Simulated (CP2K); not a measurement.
**IPEA1-xTB run of CH3BF3Ge+ (SMILES [CH3][Ge+]([F])[B](F)F)**

What is the energy change on altering one bond length of CH3BF3Ge+ at IPEA1-xTB? 

The calculation is run with CP2K 2026.2.

1 further run of the same task is left out (set aside as unsound or not needed).

## Step 1: The system as given

The species is CH3BF3Ge+ (9 atoms), meant as a singlet with charge +1. SMILES: `[CH3][Ge+]([F])[B](F)F`. Geometry: a GFN2-xTB relaxation, a rough one for these elements and not checked as a minimum.

Bond lengths: C1–Ge2 2.003 Å, Ge2–F3 1.729 Å, Ge2–B4 2.228 Å, B4–F5 1.274 Å, B4–F6 1.276 Å, C1–H7 1.092 Å, C1–H8 1.097 Å, C1–H9 1.097 Å. Some angles: C1–Ge2–F3 103.8°, C1–Ge2–B4 154.9°, F3–Ge2–B4 101.3°, Ge2–B4–F5 115.3°, Ge2–B4–F6 119.5°, F5–B4–F6 125.2°, Ge2–C1–H7 111.8°, Ge2–C1–H8 107.1°, Ge2–C1–H9 107.2°, H7–C1–H8 110.9°.

## Step 2: The energy at IPEA1-xTB

File run.inp:

```
&GLOBAL
  PROJECT run
  RUN_TYPE ENERGY
  PRINT_LEVEL MEDIUM
&END

&FORCE_EVAL
  METHOD QS
  &DFT
    CHARGE 1
    &QS
      METHOD XTB
      EPS_DEFAULT 1.0E-10
      &XTB
        GFN_TYPE TBLITE
        &TBLITE
          METHOD IPEA1
        &END
        CHECK_ATOMIC_CHARGES F
      &END
    &END
    &POISSON
      PERIODIC NONE
      POISSON_SOLVER ANALYTIC
    &END
    &SCF
      SCF_GUESS ATOMIC
      EPS_SCF 1.0E-07
      MAX_SCF 150
      ADDED_MOS 8
      &DIAGONALIZATION
        ALGORITHM STANDARD
      &END
      &MIXING
        METHOD DIRECT_P_MIXING
        ALPHA 0.4
      &END
      &SMEAR ON
        METHOD FERMI_DIRAC
        ELECTRONIC_TEMPERATURE [K] 300
      &END
    &END
    &PRINT
      &MOMENTS
        PERIODIC F
        REFERENCE COM
        MAX_MOMENT 1
      &END
      &MO ON
        ENERGIES T
        OCCUPATION_NUMBERS T
        NDIGITS 6
        &EACH
          QS_SCF 0
        &END
        ADD_LAST NUMERIC
      &END
      &HIRSHFELD OFF
      &END
    &END
  &END
  &SUBSYS
    &CELL
      ABC 13.3 11.4 9.8
      PERIODIC NONE
    &END
    &COORD
      C     -1.827570    -0.232630    -0.019740
      Ge     0.127990     0.202360    -0.000590
      F      0.165210     1.931220    -0.020140
      B      2.303130    -0.280720     0.029180
      F      3.084040     0.724700     0.087070
      F      2.676590    -1.500590    -0.012720
      H     -2.003290    -1.308940    -0.075000
      H     -2.263930     0.280640    -0.885140
      H     -2.262170     0.183950     0.897070
    &END
    &TOPOLOGY
      &CENTER_COORDINATES
      &END
    &END
  &END
&END
```

On the command line:

```sh
OMP_NUM_THREADS=1 cp2k.psmp -i run.inp -o run.out
```

What it wrote:

```text
CP2K| version string:                                       CP2K version 2026.2
 CP2K| Input file name                                                   run.inp

 GLOBAL| Basis set file name                                           BASIS_SET
 GLOBAL| Potential file name                                           POTENTIAL
 GLOBAL| Coordinate file name                                      __STD_INPUT__
 GLOBAL| Method name                                                        CP2K
 GLOBAL| Project name                                                        run
 GLOBAL| Run type                                                         ENERGY
 GLOBAL| FFT library                                                       FFTW3
 GLOBAL| Diagonalization library                                       ScaLAPACK
 GLOBAL| Global print level                                               MEDIUM
 GLOBAL| Total number of message passing processes                             1
 GLOBAL| Number of threads for this process                                    1
 GLOBAL| CPU model name                          Intel(R) Xeon(R) Platinum 8488C

 CELL| Volume [angstrom^3]:                                          1485.876000
 CELL| Vector a [angstrom]:      13.300     0.000     0.000   |a| =    13.300000
 CELL| Vector b [angstrom]:       0.000    11.400     0.000   |b| =    11.400000
 CELL| Vector c [angstrom]:       0.000     0.000     9.800   |c| =     9.800000
 CELL| Angle (b,c), alpha [degree]:                                    90.000000
 CELL| Angle (a,c), beta  [degree]:                                    90.000000
 CELL| Angle (a,b), gamma [degree]:                                    90.000000
 CELL| Numerically orthorhombic:                                             YES
 CELL| Periodicity                                                          NONE

 GENERATE|  Preliminary Number of Bonds generated:                             0
 GENERATE|  Achieved consistency in connectivity generation.

                  #####   #####        #     #   #     #       #
                 #     # #     #      #    ##### #     #   # #####  ####
                 #     # #           #       #   ###   #       #   #    #
                 #     #  #####     #        #   #  #  #   #   #   ######
                 #   # #       #   #         #   #   # #   #   #   #
                 #    #  #     #  #          #   #  #  # # #   #    #   #
                  #### #  #####  #           #   ###   ##  #   #     ###

                                   IPEA1-xTB
                                 Version 0.0

 xTB| Parameter file                                             xTB1_parameters
 xTB| Basis expansion STO-NG                                                   6
 xTB| Basis expansion STO-NG for Hydrogen                                      4
 xTB| Repulsive pair potential accuracy                               0.1000E-09
 xTB| Repulsive enhancement factor                                      0.000000
 xTB| Halogen interaction potential                                            T
 xTB| Halogen interaction potential cutoff radius                         20.000
 xTB| Nonbonded interactions                                                   F
 xTB| vdW potential type:                                              DFTD3(BJ)
 xTB| D3 Dispersion: Parameter                                         dftd3.dat
 xTB| Huckel constants ks kp kd                        1.850     2.250     2.000
 xTB| Huckel constants ksp k2sh                                  2.080     2.850
 xTB| Mataga-Nishimoto exponent                                            2.000
 xTB| Repulsion potential exponent                                         1.500
 xTB| Coordination number scaling kcn(s) kcn(p) kc     0.006    -0.003    -0.005
 xTB| Electronegativity scaling                                           -0.007
 xTB| Halogen potential scaling kxr kx2                          1.300     0.440
 xTB| SCC mixer:                                                       AUTO
 xTB| tblite accuracy:                                                 1.000E+00
 xTB| tblite SCC mixer damping:                                            0.400
 xTB| tblite SCC mixer iterations:                                           250
 xTB| tblite SCC mixer memory:                                               250
 xTB| tblite SCC mixer solver:                                         GVD
 xTB| tblite SCC mixer omega0:                                         1.000E-02
 xTB| tblite SCC mixer min weight:                                     1.000E+00
 xTB| tblite SCC mixer max weight:                                     1.000E+05
 xTB| tblite SCC mixer weight factor:                                  1.000E-02

 ATOMIC KIND INFORMATION

  1. Atomic kind: C                                     Number of atoms:       1

     Orbital Basis Set                                                 C _STO-9G

       Number of orbital shell sets:                                           3
       Number of orbital shells:                                               3
       Number of primitive Cartesian functions:                               21
       Number of Cartesian basis functions:                                    5
       Number of spherical basis functions:                                    5
       Norm type:                                                              3

     AE Potential information for                                         Carbon
       Gaussian exponent of the core charge distribution:               3.373250
       Electronic configuration (s p d ...):                       2   2   0   0

[... 117 lines left out ...]
 POISSON| Solver                                                        ANALYTIC
 POISSON| Periodicity                                                       NONE

 Extrapolation method: initial_guess

 Number of electrons:                                                         34
 Number of occupied orbitals:                                                 17
 Number of molecular orbitals:                                                40

 Number of orbital functions:                                                 40
 Number of independent orbital functions:                                     40

 SCF WAVEFUNCTION OPTIMIZATION

  Step     Update method      Time    Convergence         Total energy    Change
  ------------------------------------------------------------------------------
     1 TBLite/Diag 0.40E+00    0.0     1.12032304       -18.9804725890 -1.90E+01
     2 TBLite/Diag 0.40E+00    0.0     1.41992862       -18.2590835914  7.21E-01
     3 TBLite/Diag 0.40E+00    0.0     1.37157665       -23.5233074807 -5.26E+00
     4 TBLite/Diag 0.40E+00    0.0     0.25448605       -23.6338260324 -1.11E-01
     5 TBLite/Diag 0.40E+00    0.0     0.05335465       -23.6664477772 -3.26E-02
     6 TBLite/Diag 0.40E+00    0.0     0.00709617       -23.6717825428 -5.33E-03
     7 TBLite/Diag 0.40E+00    0.0     0.03025510       -23.6885441064 -1.68E-02
     8 TBLite/Diag 0.40E+00    0.0     0.01198065       -23.6900785839 -1.53E-03
     9 TBLite/Diag 0.40E+00    0.0     0.00251949       -23.6901100387 -3.15E-05
    10 TBLite/Diag 0.40E+00    0.0     0.00417329       -23.6901530053 -4.30E-05
    11 TBLite/Diag 0.40E+00    0.0     0.00093455       -23.6901637428 -1.07E-05
    12 TBLite/Diag 0.40E+00    0.0     0.00027922       -23.6901647575 -1.01E-06
    13 TBLite/Diag 0.40E+00    0.0     0.00009811       -23.6901648356 -7.82E-08
    14 TBLite/Diag 0.40E+00    0.0     0.00000398       -23.6901648358 -1.47E-10
    15 TBLite/Diag 0.40E+00    0.0     0.00000075       -23.6901648358 -9.15E-12
    16 TBLite/Diag 0.40E+00    0.0     0.00000049       -23.6901648358 -2.03E-12
    17 TBLite/Diag 0.40E+00    0.0     0.00000013       -23.6901648358 -9.95E-14
    18 TBLite/Diag 0.40E+00    0.0     2.5417E-09       -23.6901648358 -7.11E-15

  *** SCF run converged in    18 steps ***

  Core Hamiltonian energy:                                    -23.97488411343297
  Repulsive potential energy:                                   0.15803056041383
  Electrostatic energy:                                         0.12899234916214
  Self-consistent dispersion energy:                            0.00000000000000
  Non-self consistent dispersion energy:                       -0.00230363194374
  Correction for halogen bonding:                               0.00000000000000
  Electronic entropic energy:                                  -0.00000000000000
  Fermi energy:                                                -0.57323122374993

  Total energy:                                               -23.69016483580073
  Total energy (extrapolated to T->0):                        -23.69016483580073

 MULLIKEN POPULATION ANALYSIS

  # Atom   Element   Kind        Atomic population                    Net charge
       1     C          1                 3.984159                      0.015841
       2     Ge         2                 3.709118                      0.290882
       3     F          3                 7.098068                     -0.098068
[... 5 lines of this table left out ...]
       9     H          5                 0.835691                      0.164309
 # Total charge                          34.000000                      1.000000

 TB_DIPOLE| Dipole type                                             non-periodic
 TB_DIPOLE| Ref. Point [Bohr]      13.22896161      10.72879702       9.26056239
 TB_DIPOLE| Moment [a.u.]          -2.06445371      -1.01795960      -0.00750404
 TB_DIPOLE| Moment [Debye]         -5.24731743      -2.58739497      -0.01907336
 TB_DIPOLE| Derivative [a.u.]       0.00000000       0.00000000       0.00000000

 MO| EIGENVALUES AND OCCUPATION NUMBERS
 MO|
 MO|  Index      Eigenvalue [a.u.]        Eigenvalue [eV]             Occupation
 MO|      1              -1.253708             -34.115129               2.000000
 MO|      2              -1.239744             -33.735147               2.000000
 MO|      3              -1.146442             -31.196275               2.000000
[... 36 lines of this table left out ...]
 MO|     40               8.848515             240.780351               0.000000
 MO| Sum:                                                              34.000000
 MO| E(Fermi):           -0.573231 a.u.        -15.598415 eV
 MO| Band gap:            0.128058 a.u.          3.484634 eV

 ENERGY| Total FORCE_EVAL ( QS ) energy [hartree]            -23.690164835800729

 MEMORY| Estimated peak process memory [MiB]                                 192

 -------------------------------------------------------------------------------
 ----                             MULTIGRID INFO                            ----
 -------------------------------------------------------------------------------
 total grid count     :          8190              cutoff [a.u.]            1.00

 -------------------------------------------------------------------------------
 -                                                                             -
 -                                T I M I N G                                  -
 -                                                                             -
 -------------------------------------------------------------------------------
 SUBROUTINE                       CALLS  ASD         SELF TIME        TOTAL TIME
                                MAXIMUM       AVERAGE  MAXIMUM  AVERAGE  MAXIMUM
 CP2K                                 1  1.0    0.005    0.005    0.060    0.060
 qs_energies                          1  2.0    0.000    0.000    0.046    0.046
 scf_env_do_scf                       1  3.0    0.000    0.000    0.040    0.040
 scf_env_do_scf_inner_loop           18  4.0    0.002    0.002    0.040    0.040
 qs_scf_new_mos                      18  5.0    0.000    0.000    0.034    0.034
 calculate_dm_sparse                 19  6.0    0.000    0.000    0.017    0.017
 cp_dbcsr_plus_fm_fm_t               19  7.0    0.000    0.000    0.016    0.016
 dbcsr_multiply_generic              19  8.0    0.001    0.001    0.012    0.012
 eigensolver                         19  6.0    0.001    0.001    0.008    0.008
 qs_init_subsys                       1  2.0    0.002    0.002    0.008    0.008
 copy_dbcsr_to_fm                    37  6.4    0.000    0.000    0.007    0.007
 dbcsr_complete_redistribute         75  8.2    0.003    0.003    0.007    0.007
 cp_fm_syevd                         19  7.0    0.000    0.000    0.007    0.007
 make_m2s                            38  9.0    0.000    0.000    0.006    0.006
 qs_diis_b_step                      17  6.0    0.000    0.000    0.005    0.005
 -------------------------------------------------------------------------------

 -------------------------------------------------------------------------------
```

It took 1.1 s on 1 thread of Intel Xeon Platinum 8488C (Sapphire Rapids), shared host; peak memory 0.19 GiB.

(Continued in part 2 of 2.)
